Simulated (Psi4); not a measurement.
# [GeH3]− (SMILES [H][Ge-]([H])[H]) at FNO-MP4/6-311G(d)

Aim: the energy change on altering one bond length of [GeH3]− at FNO-MP4/6-311G*, from 2 runs. 

The results are computed with Psi4 1.11.

4 further runs of the same task are left out: 3 that didn't finish, 1 set aside as unsound or not needed.

### 1 Starting point

The species is [GeH3]− (4 atoms), meant as a singlet with charge -1. SMILES: `[H][Ge-]([H])[H]`. Geometry: a GFN2-xTB relaxation, a rough one for these elements and not checked as a minimum.

Bond lengths: Ge1–H2 1.752 Å, Ge1–H3 1.754 Å, Ge1–H4 1.756 Å. Angles: H2–Ge1–H3 89.1°, H2–Ge1–H4 89.3°, H3–Ge1–H4 89.6°.

### 2 A single-point energy at FNO-MP4/6-311G(d)

The input, calc.inp:

```
memory 1.6 GB

molecule {
  -1 1
  Ge    -0.01421074     0.01096041     1.45132856
  H      2.68709606    -0.05945078    -0.46190576
  H     -1.28021386     2.36115610    -0.51347638
  H     -1.39267146    -2.31268463    -0.47592752
  units au
  symmetry c1
}

set basis 6-311G*
set reference rhf
set scf_type pk

energy("fno-mp4")
```

Command:

```bash
$ psi4 calc.inp calc.out -n 1
```

calc.out:

```text
[...]
  Running in c1 symmetry.
[...]
  Nuclear repulsion =   29.605012028104341
[...]
  Multiplicity = 1
[...]
  Nalpha       = 18
  Nbeta        = 18
[...]
    Number of basis functions: 53
[...]
   @RHF iter   1: -2075.18380744176011   -2.69960e+00   5.91361e-02 DIIS/ADIIS
[...]
   @RHF iter  11: -2077.02049881554240   -7.27596e-12   6.05285e-09 DIIS
[...]
    Orbital Energies [Eh]
    ---------------------
    Doubly Occupied:
       1A   -404.992957     2A    -51.898862     3A    -45.986880
       4A    -45.986879     5A    -45.986229     6A     -6.941472
       7A     -4.916446     8A     -4.916443     9A     -4.913490
      10A     -1.386315    11A     -1.386314    12A     -1.382737
      13A     -1.382720    14A     -1.380342    15A     -0.435084
      16A     -0.186321    17A     -0.185735    18A     -0.095038
[...]
  @RHF Final Energy: -2077.02049881554240
   => Energetics <=
    Nuclear Repulsion Energy =             29.6050120281043405
    One-Electron Energy =               -2964.5304969075896224
    Two-Electron Energy =                 857.9049860639430563
    Total Energy =                      -2077.0204988155423962
[...]
 Multipole Moments:
 ------------------------------------------------------------------------------------
     Multipole            Electronic (a.u.)      Nuclear  (a.u.)        Total (a.u.)
 ------------------------------------------------------------------------------------
 L = 1.  Multiply by 2.5417464519 to convert [e a0] to [Debye]
 Dipole X            :         -0.0358792            0.0307843           -0.0050949
 Dipole Y            :          0.0318507           -0.0237535            0.0080972
 Dipole Z            :          3.9640520           -3.1439633            0.8200886
 Magnitude           :                                                    0.8201444
[...]
      * MP2 total energy:                  -2077.512861146744
[...]
      * MP2 total energy:                  -2077.512861146744
[...]
      * MP3 total energy:                  -2077.477200884518
[...]
```

Wall time 5.4 s (1 thread of Intel Xeon Platinum 8488C (Sapphire Rapids), shared host); peak memory 0.24 GiB.

### 3 The distorted shape, same level

The input, geh3.py:

```python
import psi4

psi4.set_memory(1600000000)
psi4.set_num_threads(1)
psi4.core.set_output_file('output.dat', False)

molecule = psi4.geometry("""
-1 1
Ge
H 1 1.752087
H 1 1.5786 2 89.09264
H 1 1.756183 3 89.63126 2 -89.34216
symmetry c1
""")

psi4.set_options({
    'basis': '6-311G*',
    'reference': 'rhf',
    'scf_type': 'pk',
})

result = psi4.energy('fno-mp4')
print('E =', round(result, 9))
```

Command:

```bash
$ python geh3.py
```

output.dat:

```text
[...]
  Running in c1 symmetry.
[...]
  Nuclear repulsion =   30.699742231777542
[...]
  Multiplicity = 1
[...]
  Nalpha       = 18
  Nbeta        = 18
[...]
    Number of basis functions: 53
[...]
   @RHF iter   1: -2075.21828365483998   -2.63258e+00   5.90198e-02 DIIS/ADIIS
[...]
   @RHF iter  11: -2077.02366370110030   -1.72804e-11   8.87124e-09 DIIS
[...]
    Orbital Energies [Eh]
    ---------------------
    Doubly Occupied:
       1A   -404.982549     2A    -51.889293     3A    -45.977424
       4A    -45.977237     5A    -45.976608     6A     -6.932408
       7A     -4.907719     8A     -4.907584     9A     -4.904664
      10A     -1.377747    11A     -1.377740    12A     -1.374200
      13A     -1.373680    14A     -1.371271    15A     -0.447011
      16A     -0.198401    17A     -0.182039    18A     -0.089729
[...]
  @RHF Final Energy: -2077.02366370110030
   => Energetics <=
    Nuclear Repulsion Energy =             30.6997422317775417
    One-Electron Energy =               -2966.9522039224175387
    Two-Electron Energy =                 859.2287979895394301
    Total Energy =                      -2077.0236637011003040
[...]
 Multipole Moments:
 ------------------------------------------------------------------------------------
     Multipole            Electronic (a.u.)      Nuclear  (a.u.)        Total (a.u.)
 ------------------------------------------------------------------------------------
 L = 1.  Multiply by 2.5417464519 to convert [e a0] to [Debye]
 Dipole X            :         -2.2839578            1.7971493           -0.4868085
 Dipole Y            :         -1.7854676            1.6265999           -0.1588677
 Dipole Z            :         -2.3296909            1.8395122           -0.4901787
 Magnitude           :                                                    0.7088700
[...]
      * MP2 total energy:                  -2077.516286717050
[...]
      * MP2 total energy:                  -2077.516286717050
[...]
      * MP3 total energy:                  -2077.479680977932
[...]
```

The script printed:

```text
E = -2077.528816567
```

Run time: 6 s. Hardware: 1 thread of Intel Xeon Platinum 8488C (Sapphire Rapids), shared host; peak memory 0.24 GiB.

### 4 Summary of results

At FNO-MP4/6-311G*:

| quantity | value |
| --- | --- |
| first shape: total energy | -2077.52646 Eh |
| first shape: HOMO energy (Hartree–Fock orbitals) | -2.59 eV |
| first shape: LUMO energy (Hartree–Fock orbitals) | 8.15 eV |
| first shape: HOMO–LUMO gap (to an unbound level, set by the basis) | 10.74 eV |
| first shape: correlation energy | -506.0 mEh |
| distorted shape: total energy | -2077.52882 Eh |
| distorted shape: HOMO energy (Hartree–Fock orbitals) | -2.44 eV |
| distorted shape: LUMO energy (Hartree–Fock orbitals) | 8.21 eV |
| distorted shape: HOMO–LUMO gap (to an unbound level, set by the basis) | 10.65 eV |
| distorted shape: correlation energy | -505.2 mEh |
| energy change with the Ge1–H3 bond shortened from 1.754 to 1.579 Å | -0.064 eV |

What this shows: With the Ge1–H3 bond shortened from 1.754 to 1.579 Å the energy falls by 0.06 eV (1.5 kcal/mol). The first shape isn't relaxed at this level, so the change isn't measured from a minimum.
